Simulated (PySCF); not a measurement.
**C8H11+: runs on many settings**

Which settings matter for C8H11+ (`c1c[c+]1CC1CCC1`)?

Computed with PySCF 2.14.0, with density-fitted response routines of our own, on a single molecule, in the gas phase or a continuum. Atoms count from 0, in the outputs and in this text.

## (1) The molecule as given

19 atoms, charge 1, multiplicity 1; geometry from: GFN2-xTB.

Bonds of the start (Å): C0–C1 1.36, C1–C2 1.40, C2–C3 1.42, C3–C4 1.57, C4–C5 1.53, C5–C6 1.54, C6–C7 1.54, C2–C0 1.40, C7–C4 1.54, C0–H8 1.07, C1–H9 1.07, C3–H10 1.09, C3–H11 1.09, C4–H12 1.09, C5–H13 1.09, C5–H14 1.09, C6–H15 1.09, C6–H16 1.09, C7–H17 1.09, C7–H18 1.09.

## (2) Indirect couplings: BLYP/6-31++G**

What the job is given:

```
{"job": {"kind": "j", "xc": "BLYP", "basis": "6-31++G**"}, "charge": 1, "multiplicity": 1}
C      2.966268     0.502626    -0.711631
C      2.635317    -0.758518    -1.096006
C      1.968915    -0.181448    -0.007080
C      0.912122    -0.195322     0.944407
C     -0.319296     0.452166     0.216734
C     -1.071463    -0.407470    -0.801127
C     -2.386379    -0.038735    -0.089749
C     -1.582048     0.530408     1.090435
H      3.566104     1.374946    -0.850997
H      2.786918    -1.584129    -1.755731
H      0.641998    -1.207318     1.247661
H      1.136899     0.429053     1.811089
H     -0.035398     1.427369    -0.180201
H     -0.981716    -0.102727    -1.840987
H     -0.845214    -1.468270    -0.722256
H     -2.953595     0.720897    -0.619095
H     -3.040133    -0.871984     0.147541
H     -1.559429    -0.139759     1.945519
H     -1.849672     1.527465     1.428816
```

Level: BLYP/6-31++G** indirect spin-spin coupling, non-relativistic, gas phase.

Command:

```sh
$ OMP_NUM_THREADS=1 python probes_run.py task.json out
```

One launch serves the whole session: the jobs run in the order shown.

What it wrote:

```text
coarse grid: 15512 points
cycle   1  E = -310.9218231956  dE =  1.176e+00  |g| = 5.540e-01  |ddm| = 8.606e+00
cycle   2  E = -307.8810510159  dE =  3.041e+00  |g| = 2.730e+00  |ddm| = 1.263e+01
cycle   3  E = -310.9684878548  dE = -3.087e+00  |g| = 3.817e-01  |ddm| = 1.101e+01
cycle   4  E = -311.0125838648  dE = -4.410e-02  |g| = 8.562e-02  |ddm| = 3.049e+00
cycle   5  E = -311.0133084290  dE = -7.246e-04  |g| = 6.623e-02  |ddm| = 7.548e-01
cycle   6  E = -311.0143725759  dE = -1.064e-03  |g| = 1.835e-02  |ddm| = 2.433e-01
cycle   7  E = -311.0144611187  dE = -8.854e-05  |g| = 4.659e-03  |ddm| = 1.213e-01
cycle   8  E = -311.0144665248  dE = -5.406e-06  |g| = 1.225e-03  |ddm| = 3.062e-02
final grid: 148760 points
cycle   9  E = -310.9344100276  dE = -5.633e-05  |g| = 1.153e-02  |ddm| = 4.474e-01
cycle  10  E = -310.9343591435  dE =  5.088e-05  |g| = 1.790e-02  |ddm| = 1.637e-01
cycle  11  E = -310.9344433224  dE = -8.418e-05  |g| = 3.061e-03  |ddm| = 1.207e-01
cycle  12  E = -310.9344461117  dE = -2.789e-06  |g| = 3.413e-04  |ddm| = 1.694e-02
cycle  13  E = -310.9344461336  dE = -2.197e-08  |g| = 1.789e-04  |ddm| = 2.504e-03
cycle  14  E = -310.9344461414  dE = -7.817e-09  |g| = 4.395e-05  |ddm| = 6.444e-04
cycle  15  E = -310.9344461419  dE = -4.131e-10  |g| = 2.132e-05  |ddm| = 1.652e-04
converged SCF energy = -310.9344461419

Indirect spin-spin couplings (Hz)
  i      j    bonds     total        FC       PSO       DSO        SD
  0 C    1 C    1     35.925    41.806    -6.001     0.121         -
  0 C    2 C    1     31.233    35.554    -4.487     0.166         -
  0 C    3 C    2     -1.654    -0.993    -0.582    -0.079         -
  0 C    4 C    3      0.796     0.799     0.001    -0.004         -
  0 C    8 H    1    253.016   254.126    -1.758     0.648         -
  0 C    9 H    2     -1.440    -0.513    -0.071    -0.857         -
  0 C   10 H    3      7.245     7.607     0.108    -0.471         -
  0 C   11 H    3      3.550     3.815    -0.097    -0.168         -
  0 C   13 H    5      0.173     0.141     0.060    -0.028         -
  0 C   18 H    5      0.152     0.192     0.108    -0.148         -
  1 C    2 C    1     29.841    34.143    -4.469     0.167         -
  1 C    3 C    2     -1.651    -0.979    -0.594    -0.077         -
  1 C    4 C    3      0.434     0.440     0.005    -0.011         -
  1 C    6 C    5      0.278     0.274     0.042    -0.039         -
  1 C    7 C    4      0.221     0.203     0.070    -0.052         -
  1 C    8 H    2     -1.528    -0.599    -0.070    -0.858         -
  1 C    9 H    1    254.297   255.413    -1.771     0.655         -
  1 C   10 H    3      3.497     3.769    -0.124    -0.148         -
  1 C   11 H    3      7.271     7.617     0.123    -0.469         -
  1 C   13 H    5      0.207     0.112    -0.010     0.105         -
  1 C   14 H    5      0.161     0.143    -0.133     0.151         -
  1 C   16 H    6      0.217     0.260     0.109    -0.152         -
  1 C   17 H    5     -0.151    -0.087     0.125    -0.188         -
  2 C    3 C    1     60.192    63.147    -3.219     0.265         -
  2 C    4 C    2     -2.985    -2.798    -0.284     0.097         -
  2 C    5 C    3      1.031     1.044    -0.055     0.042         -
  2 C    6 C    4      0.367     0.342     0.068    -0.043         -
  2 C    7 C    3      5.550     5.472     0.117    -0.039         -
  2 C    8 H    2      1.083     1.757     0.043    -0.717         -
  2 C    9 H    2      0.918     1.586     0.044    -0.712         -
  2 C   10 H    2     -3.649    -3.040    -0.548    -0.060         -
  2 C   11 H    2     -3.461    -2.903    -0.487    -0.070         -
  2 C   12 H    3      2.606     2.432    -0.111     0.286         -
  2 C   15 H    5      0.337     0.347     0.185    -0.196         -
  2 C   16 H    5      0.508     0.545     0.155    -0.191         -
  2 C   18 H    4      0.452     0.458     0.190    -0.196         -
  3 C    4 C    1     34.766    34.681    -0.185     0.270         -
  3 C    5 C    2     -0.379    -0.237    -0.164     0.022         -
  3 C    6 C    3      4.775     4.811     0.011    -0.047         -
  3 C    7 C    2      2.249     2.296    -0.081     0.034         -
  3 C    8 H    3     -0.661    -0.416     0.087    -0.331         -
  3 C    9 H    3     -0.680    -0.430     0.078    -0.328         -
  3 C   10 H    1    175.054   173.645     0.463     0.945         -
  3 C   11 H    1    169.799   168.340     0.541     0.917         -
  3 C   12 H    2      1.014     0.938     0.086    -0.010         -
  3 C   13 H    3      2.154     2.238     0.152    -0.236         -
  3 C   14 H    3      6.066     5.992    -0.117     0.190         -
  3 C   16 H    4      0.780     0.846     0.137    -0.202         -
  3 C   17 H    3      7.235     7.112    -0.114     0.236         -
  3 C   18 H    3      1.754     1.811     0.129    -0.185         -
  4 C    5 C    1     45.769    45.400     0.118     0.251         -
  4 C    6 C    2     -2.463    -2.396    -0.127     0.060         -
  4 C    7 C    1     44.557    44.250     0.060     0.248         -
  4 C    8 H    4     -0.215    -0.162     0.057    -0.110         -
  4 C   10 H    2     -4.311    -4.527     0.156     0.061         -
  4 C   11 H    2     -4.424    -4.650     0.153     0.073         -
  4 C   12 H    1    159.694   158.526     0.039     1.129         -
  4 C   13 H    2     -2.237    -2.276     0.156    -0.117         -
  4 C   14 H    2     -3.366    -3.522     0.224    -0.067         -
  4 C   15 H    3      1.401     1.431     0.163    -0.192         -
  4 C   16 H    3     12.041    12.245     0.214    -0.418         -
  4 C   17 H    2     -3.401    -3.524     0.209    -0.086         -
  4 C   18 H    2     -2.012    -2.061     0.169    -0.120         -
  5 C    6 C    1     42.952    41.966     0.774     0.213         -
  5 C    7 C    2     -2.711    -2.541    -0.209     0.038         -
  5 C   10 H    3      1.924     1.834    -0.042     0.132         -
  5 C   11 H    3      6.836     6.967     0.250    -0.381         -
  5 C   12 H    2     -1.753    -1.870     0.206    -0.090         -
  5 C   13 H    1    153.296   151.881     0.526     0.888         -
  5 C   14 H    1    156.621   155.074     0.601     0.947         -
  5 C   15 H    2     -2.625    -2.781     0.324    -0.168         -
  5 C   16 H    2     -2.971    -3.096     0.330    -0.205         -
  5 C   17 H    3      0.515     0.658     0.096    -0.240         -
  5 C   18 H    3      6.892     7.111     0.242    -0.460         -
  6 C    7 C    1     42.963    42.101     0.654     0.209         -
  6 C   11 H    4     -0.454    -0.391     0.232    -0.296         -
  6 C   12 H    3      0.736     0.809     0.133    -0.206         -
  6 C   13 H    2     -2.923    -3.085     0.378    -0.216         -
  6 C   14 H    2     -3.639    -3.845     0.347    -0.141         -
  6 C   15 H    1    159.815   158.473     0.518     0.824         -
  6 C   16 H    1    159.889   158.614     0.466     0.809         -
  6 C   17 H    2     -3.337    -3.502     0.331    -0.165         -
  6 C   18 H    2     -2.567    -2.691     0.361    -0.236         -
  7 C   10 H    3      1.143     1.088    -0.027     0.083         -
  7 C   11 H    3      3.518     3.450    -0.037     0.105         -
  7 C   12 H    2     -2.940    -3.052     0.198    -0.086         -
  7 C   13 H    3      7.238     7.462     0.235    -0.459         -
  7 C   14 H    3      0.391     0.534     0.088    -0.232         -
  7 C   15 H    2     -2.484    -2.612     0.307    -0.179         -
  7 C   16 H    2     -2.866    -2.977     0.327    -0.216         -
  7 C   17 H    1    160.918   159.605     0.417     0.896         -
  7 C   18 H    1    157.500   156.299     0.360     0.842         -
  8 H    9 H    3     -0.393     0.459     1.665    -2.518         -
  8 H   10 H    4      0.337     0.970     1.092    -1.725         -
  8 H   11 H    4      1.234     1.459     0.410    -0.634         -
  8 H   13 H    6     -0.193    -0.042     0.262    -0.413         -
  8 H   14 H    6     -0.288     0.036     0.597    -0.921         -
  8 H   15 H    7     -0.167    -0.001     0.390    -0.556         -
  8 H   16 H    7     -0.277    -0.027     0.577    -0.827         -
  8 H   17 H    6     -0.256    -0.018     0.549    -0.787         -
  8 H   18 H    6     -0.202    -0.067     0.332    -0.467         -
  9 H   10 H    4      1.519     1.731     0.360    -0.571         -
  9 H   12 H    5     -0.332    -0.015     0.568    -0.885         -
  9 H   14 H    6      0.201     0.054    -0.334     0.480         -
  9 H   15 H    7     -0.238    -0.056     0.451    -0.633         -
  9 H   16 H    7     -0.303    -0.164     0.359    -0.498         -
  9 H   18 H    6     -0.233     0.040     0.637    -0.911         -
 10 H   11 H    2     -9.085    -8.624     1.814    -2.276         -
 10 H   12 H    3      9.076     9.867     1.759    -2.551         -
 10 H   13 H    4     -0.549    -0.185     0.842    -1.206         -
 10 H   14 H    4      0.292    -0.321    -1.304     1.917         -
 10 H   15 H    5      0.169     0.573     0.958    -1.362         -
 10 H   16 H    5      0.244     0.273     0.058    -0.086         -
 10 H   17 H    4      0.283    -0.236    -1.074     1.593         -
 10 H   18 H    4     -0.516    -0.118     0.918    -1.316         -
 11 H   12 H    3      2.017     1.987     0.178    -0.147         -
 11 H   13 H    4     -0.655    -0.164     1.173    -1.665         -
 11 H   14 H    4     -0.624    -0.224     0.999    -1.399         -
 11 H   15 H    5     -0.378    -0.032     0.904    -1.251         -
 11 H   16 H    5     -0.628    -0.314     0.810    -1.125         -
 11 H   18 H    4      0.442     0.432    -0.052     0.063         -
 12 H   13 H    3      8.180     8.017    -0.160     0.324         -
 12 H   14 H    3      7.135     7.918     1.607    -2.390         -
 12 H   16 H    4     -1.877    -1.150     1.489    -2.216         -
 12 H   17 H    3      6.638     7.430     1.604    -2.396         -
 12 H   18 H    3      8.813     8.637    -0.170     0.346         -
 13 H   14 H    2    -12.610   -12.199     1.763    -2.175         -
 13 H   15 H    3      9.507     9.424     0.041     0.042         -
 13 H   16 H    3      2.428     3.058     1.316    -1.946         -
 13 H   17 H    4     -1.893    -1.144     1.512    -2.262         -
 13 H   18 H    4      2.225     2.746     1.109    -1.629         -
 14 H   15 H    3      7.283     8.087     1.663    -2.467         -
 14 H   16 H    3     11.265    11.141    -0.051     0.175         -
 14 H   17 H    4     -0.263    -0.148     0.157    -0.272         -
 14 H   18 H    4     -2.096    -1.346     1.512    -2.262         -
 15 H   16 H    2    -12.601   -12.057     1.952    -2.497         -
 15 H   17 H    3      7.676     8.503     1.684    -2.511         -
 15 H   18 H    3      9.351     9.288     0.072    -0.009         -
 16 H   17 H    3     10.996    10.897    -0.005     0.104         -
 16 H   18 H    3      3.115     3.771     1.355    -2.012         -
 17 H   18 H    2    -13.550   -13.070     1.839    -2.320         -
```

It took 48 s on 1 thread of Arm Neoverse V2, shared host; peak memory 0.73 GiB.

The basis is not made for couplings: without tight functions at the nuclei these values are rough.

A choice of the couplings up to four bonds, sorted by the number of bonds, with means over like pairs; isotopes 13C, 1H:

| pair | bonds | J (Hz) | Fermi contact (Hz) | dihedral (°) |
| --- | --- | --- | --- | --- |
| C0–H8 | 1 | 253.7 | 254.8 | – |
| C3–H10 | 1 | 172.4 | 171.0 | – |
| C6–H16 | 1 | 159.9 | 158.6 | – |
| C6–H15 | 1 | 159.8 | 158.5 | – |
| C4–H12 | 1 | 159.7 | 158.5 | – |
| C5–H14 | 1 | 158.8 | 157.3 | – |
| C5–H13 | 1 | 155.4 | 154.1 | – |
| C2–C3 | 1 | 60.2 | 63.1 | – |
| C4–C5 | 1 | 45.2 | 44.8 | – |
| H13–H14 | 2 | -13.1 | -12.6 | – |
| H15–H16 | 2 | -12.6 | -12.1 | – |
| H10–H11 | 2 | -9.1 | -8.6 | – |
| C4–H10 | 2 | -4.4 | -4.6 | – |
| C2–H10 | 2 | -3.6 | -3.0 | – |
| C6–H14 | 2 | -3.5 | -3.7 | – |
| C4–H14 | 2 | -3.4 | -3.5 | – |
| C2–C4 | 2 | -3.0 | -2.8 | – |
| C5–H16 | 2 | -2.9 | -3.0 | – |
| C4–H16 | 3 | 12.0 | 12.2 | – |
| H14–H16 | 3 | 11.1 | 11.0 | -16 |
| H13–H15 | 3 | 9.4 | 9.4 | -16 |
| H12–H13 | 3 | 8.5 | 8.3 | 17 |
| H14–H15 | 3 | 7.5 | 8.3 | -143 |
| C5–H18 | 3 | 7.1 | 7.3 | – |
| H12–H14 | 3 | 6.9 | 7.7 | 145 |
| C3–H14 | 3 | 6.7 | 6.6 | 16 |
| H10–H12 | 3 | 5.5 | 5.9 | – |
| H13–H18 | 4 | 2.2 | 2.7 | – |
| H13–H17 | 4 | -2.0 | -1.2 | – |
| H12–H16 | 4 | -1.9 | -1.1 | – |

Means hide unlike values in this fixed geometry: H10–H12 from 2.0 to 9.1 Hz. They hold only if the pairs exchange fast.

The spin-dipole term was not solved, so all couplings lack that part.

## (3) NMR shieldings: PBE0/pcSseg-1 in chloroform

The job, as its differences from that of step 2:

```diff
@@ -1,2 +1,2 @@
-{"job": {"kind": "j", "xc": "BLYP", "basis": "6-31++G**"}, "charge": 1, "multiplicity": 1}
+{"job": {"kind": "nmr", "xc": "PBE0", "basis": "pcSseg-1", "solvent": "chloroform", "pop": true, "scf": {"guess": "vsap"}}, "charge": 1, "multiplicity": 1}
 C      2.966268     0.502626    -0.711631
```

With the program's defaults for keys left out, this is: GIAO PBE0/pcSseg-1 NMR shielding, non-relativistic, IEF-PCM chloroform.

What it wrote:

```text
final grid: 148760 points
cycle   1  E = -302.0765755644  dE =  6.803e+00  |g| = 4.585e+00  |ddm| = 1.590e+01
cycle   2  E = -260.5394978905  dE =  4.154e+01  |g| = 1.133e+01  |ddm| = 1.787e+01
cycle   3  E = -309.1135826995  dE = -4.857e+01  |g| = 2.517e+00  |ddm| = 8.314e+00
cycle   4  E = -310.2912884182  dE = -1.178e+00  |g| = 1.281e+00  |ddm| = 2.396e+00
cycle   5  E = -310.6570097225  dE = -3.657e-01  |g| = 5.282e-01  |ddm| = 1.158e+00
cycle   6  E = -310.7261999273  dE = -6.919e-02  |g| = 2.342e-01  |ddm| = 6.235e-01
cycle   7  E = -310.7395863710  dE = -1.339e-02  |g| = 3.694e-02  |ddm| = 2.124e-01
cycle   8  E = -310.7397892053  dE = -2.028e-04  |g| = 2.316e-02  |ddm| = 4.571e-02
cycle   9  E = -310.7399233486  dE = -1.341e-04  |g| = 4.078e-03  |ddm| = 2.231e-02
cycle  10  E = -310.7399267934  dE = -3.445e-06  |g| = 1.813e-03  |ddm| = 4.877e-03
cycle  11  E = -310.7399275846  dE = -7.912e-07  |g| = 2.731e-04  |ddm| = 1.558e-03
cycle  12  E = -310.7399276054  dE = -2.077e-08  |g| = 9.379e-05  |ddm| = 4.541e-04
cycle  13  E = -310.7399276073  dE = -1.910e-09  |g| = 4.102e-05  |ddm| = 9.897e-05
cycle  14  E = -310.7399276077  dE = -3.820e-10  |g| = 1.422e-05  |ddm| = 5.961e-05
converged SCF energy = -310.7399276077

GIAO shielding tensors (ppm)
atom      isotropic    diamagn.    paramagn.     s11        s22        s33       span
  0 C        7.841     258.772    -250.931   -112.622    -65.129    201.276    313.898
  1 C        8.451     254.819    -246.368   -109.845    -66.055    201.255    311.100
  2 C       -9.154     243.964    -253.118   -167.374    -64.169    204.081    371.455
  3 C      146.653     251.119    -104.466    117.691    143.338    178.928     61.237
  4 C      144.682     251.172    -106.490    126.632    146.424    160.989     34.357
  5 C      159.608     248.968     -89.361    144.536    151.965    182.323     37.788
  6 C      169.152     252.307     -83.155    158.992    165.966    182.498     23.506
  7 C      154.390     249.668     -95.278    136.220    144.075    182.874     46.654
  8 H       21.286      31.466     -10.181     18.196     22.031     23.630      5.434
  9 H       21.358      30.628      -9.270     17.911     22.013     24.150      6.239
 10 H       27.805      30.048      -2.243     25.218     26.547     31.650      6.431
 11 H       27.671      28.362      -0.691     24.051     25.538     33.424      9.373
 12 H       28.922      33.357      -4.435     25.072     29.649     32.044      6.972
 13 H       29.682      31.418      -1.736     25.857     27.904     35.284      9.427
 14 H       29.618      32.088      -2.470     26.233     28.824     33.798      7.565
 15 H       29.498      30.056      -0.558     26.402     26.634     35.457      9.055
 16 H       29.487      29.390       0.097     25.814     26.411     36.237     10.423
 17 H       29.260      30.658      -1.398     26.560     28.104     33.117      6.557
 18 H       29.015      29.979      -0.964     25.642     26.289     35.114      9.472
```

Run time: 39 s. Hardware: 1 thread of Arm Neoverse V2, shared host; peak memory 1.1 GiB.

Shifts follow as δ = σ(reference) − σ, with reference shieldings (ppm) from runs at the same level and on the same kind of geometry: 1H TMS 31.70, 13C TMS 187.6. The references are single molecules in the same continuum. Atoms listed in one row are averaged.

| atoms | σ (ppm) | δ (ppm) |
| --- | --- | --- |
| C2 | -9.2 | 196.7 |
| C0, C1 | 8.1 | 179.4 |
| C4 | 144.7 | 42.9 |
| C3 | 146.7 | 40.9 |
| C5, C7 | 157.0 | 30.6 |
| C6 | 169.2 | 18.4 |
| H8, H9 | 21.32 | 10.38 |
| H10, H11 | 27.74 | 3.96 |
| H12 | 28.92 | 2.78 |
| H13, H18 | 29.35 | 2.35 |
| H14, H17 | 29.44 | 2.26 |
| H16 | 29.49 | 2.21 |
| H15 | 29.50 | 2.20 |

The run also stored atomic charges by several schemes (e):

| atoms | Mulliken | IAO | Hirshfeld | ESP fit |
| --- | --- | --- | --- | --- |
| C0, C1 | 0.11 | 0.03 | 0.13 | -0.01 |
| C2 | 0.09 | 0.22 | 0.16 | 0.40 |
| C3 | -0.05 | -0.30 | -0.04 | -0.71 |
| C4 | -0.43 | -0.09 | 0.00 | 0.27 |
| C5, C7 | -0.13 | -0.27 | -0.06 | -0.12 |
| C6 | -0.23 | -0.26 | -0.06 | -0.09 |

Mayer bond orders: C0–C1 1.29, C1–C2 1.15, C2–C3 1.16, C3–C4 0.94, C4–C5 0.98, C5–C6 1.05, C6–C7 1.04, C2–C0 1.15, C7–C4 1.00.

Ring of atoms C0, C1, C2: NICS(0) -23.3, NICS(1) -14.4, NICS(1)zz -26.0 ppm (means of both faces).

In rings of three or four atoms NICS is ruled by the nearby σ bonds, so it says little on aromaticity.

Ring of atoms C4, C5, C6, C7: NICS(0) 0.1, NICS(1) -0.2, NICS(1)zz 4.5 ppm (means of both faces). The ring holds saturated atoms, so no π current runs round it: these values come from its σ bonds, any local π bonds and neighbouring rings, and say nothing of aromaticity.

## (4) NMR shieldings: PBE0/pcSseg-1

The job, as its differences from that of step 3:

```diff
@@ -1,2 +1,2 @@
-{"job": {"kind": "nmr", "xc": "PBE0", "basis": "pcSseg-1", "solvent": "chloroform", "pop": true, "scf": {"guess": "vsap"}}, "charge": 1, "multiplicity": 1}
+{"job": {"kind": "nmr", "xc": "PBE0", "basis": "pcSseg-1", "pop": true, "scf": {"aux": "def2-universal-jkfit"}}, "charge": 1, "multiplicity": 1}
 C      2.966268     0.502626    -0.711631
```

Level: GIAO PBE0/pcSseg-1 NMR shielding, non-relativistic, gas phase.

What it wrote:

```text
final grid: 148760 points
cycle   1  E = -310.6306451383  dE =  1.522e+00  |g| = 3.579e-01  |ddm| = 3.921e+00
cycle   2  E = -310.6117910684  dE =  1.885e-02  |g| = 4.612e-01  |ddm| = 1.072e+00
cycle   3  E = -310.6700517403  dE = -5.826e-02  |g| = 6.175e-02  |ddm| = 5.148e-01
cycle   4  E = -310.6707456516  dE = -6.939e-04  |g| = 2.860e-02  |ddm| = 7.147e-02
cycle   5  E = -310.6709314620  dE = -1.858e-04  |g| = 6.905e-03  |ddm| = 2.659e-02
cycle   6  E = -310.6709418793  dE = -1.042e-05  |g| = 1.810e-03  |ddm| = 7.281e-03
cycle   7  E = -310.6709426481  dE = -7.689e-07  |g| = 5.200e-04  |ddm| = 1.998e-03
cycle   8  E = -310.6709427131  dE = -6.492e-08  |g| = 1.380e-04  |ddm| = 6.087e-04
cycle   9  E = -310.6709427176  dE = -4.567e-09  |g| = 3.721e-05  |ddm| = 1.657e-04
cycle  10  E = -310.6709427180  dE = -3.483e-10  |g| = 9.893e-06  |ddm| = 4.729e-05
converged SCF energy = -310.6709427180

GIAO shielding tensors (ppm)
atom      isotropic    diamagn.    paramagn.     s11        s22        s33       span
  0 C        9.090     259.985    -250.895   -109.288    -64.541    201.100    310.388
  1 C        9.708     255.774    -246.066   -106.107    -65.860    201.091    307.198
  2 C       -8.386     243.769    -252.155   -169.525    -59.050    203.418    372.943
  3 C      145.649     251.643    -105.994    114.504    142.501    179.941     65.436
  4 C      142.379     252.676    -110.298    122.863    142.691    161.583     38.720
  5 C      158.944     249.496     -90.552    142.798    151.768    182.266     39.468
  6 C      168.449     251.735     -83.286    157.714    165.630    182.003     24.289
  7 C      151.475     249.426     -97.951    130.331    141.381    182.712     52.381
  8 H       21.452      31.765     -10.313     18.332     22.327     23.695      5.363
  9 H       21.526      30.868      -9.342     18.065     22.306     24.207      6.142
 10 H       27.851      30.266      -2.415     25.263     26.640     31.650      6.386
 11 H       27.674      28.566      -0.892     24.042     25.608     33.370      9.328
 12 H       29.034      33.720      -4.686     25.230     29.900     31.972      6.741
 13 H       29.576      31.308      -1.732     25.746     27.799     35.183      9.437
 14 H       29.695      32.181      -2.486     26.293     28.938     33.855      7.562
 15 H       29.223      29.659      -0.436     26.067     26.250     35.352      9.285
 16 H       29.171      28.936       0.235     25.426     26.075     36.012     10.586
 17 H       29.086      30.431      -1.345     26.337     27.972     32.948      6.612
 18 H       28.694      29.559      -0.865     25.263     25.984     34.836      9.573
```

Wall time 30 s (1 thread of Arm Neoverse V2, shared host); peak memory 0.77 GiB.

Key values: δ C2 195.3, C0 177.5, C4 44.5, C3 41.3, H8 10.23, H10 3.95 ppm (means over like atoms).

[end of part 1 of 2]
